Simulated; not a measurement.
# RbBi: the cost of one run

Program: an electronic-structure code. Level of theory: DFT PBE, scalar-relativistic, plane waves, PAW. These are calculated values, not measurements.

1 further run of the same task is left out (it didn't finish).

## (1) The system as given

Symmetry: Cmcm, No. 63, orthorhombic system. Conventional cell: a = 5.022 Å, b = 12.743 Å, c = 4.864 Å, α = 90.00°, β = 90.00°, γ = 90.00°. Around Rb (site symmetry m2m) lie 7 Bi at 3.56 to 3.77 Å. Bi (site symmetry m2m) is surrounded by 2 Bi at 3.22 Å and 5 Rb at 3.56 to 3.57 Å.

Structure file:

```
CELL_PARAMETERS angstrom
2.51105 -6.37126 0.00000
2.51105 6.37126 0.00000
0.00000 0.00000 4.86351
ATOMIC_POSITIONS crystal
Rb 0.86200 0.13800 0.75000
Rb 0.13800 0.86200 0.25000
Bi 0.58300 0.41700 0.75000
Bi 0.41700 0.58300 0.25000
```

This is candidate A: ScGa type (Cmcm, No. 63).

(A quick probe on a coarse mesh, which set the mesh and smearing, is not shown.)

## (3) Rough relaxation on the coarse mesh (candidate A)

Input file input.yaml:

```yaml
crystal:
  lattice:
    - [2.5110454441, -6.3712627442, 0.0]
    - [2.5110454441, 6.3712627442, 0.0]
    - [0.0, 0.0, 4.8635116881]
  atoms:
    - { symbol: Rb, position: [0.862, 0.138, 0.75] }
    - { symbol: Rb, position: [0.138, 0.862, 0.25] }
    - { symbol: Bi, position: [0.583, 0.417, 0.75] }
    - { symbol: Bi, position: [0.417, 0.583, 0.25] }
basis:
  ecutwfc: 420
kpoints:
  mp_grid: { grid: [4, 4, 4] }
hamiltonian:
  xc: pbe
scf:
  occupations: { method: gaussian, width: 0.1 }
  lower_state_search: "off"
output:
  forces: true
  stress: true
  eigenvalues: true
relax:
  adjacent_minimum: "off"
  f_tol: 0.04
  max_steps: 70
  cell: { stress_tol: 0.4 }
```

On the command line:

```sh
> dft run input.yaml --threads 1 --pin off --max-ram 2560MiB --backend cpu --events-out ev --progress --plain --runs-dir out
```

What time and memory should one allow on 1 thread of Intel Xeon Platinum 8259CL at 2.50GHz (Skylake/Cascade Lake), shared host?

About 61 s, with a peak of 0.5 GiB.
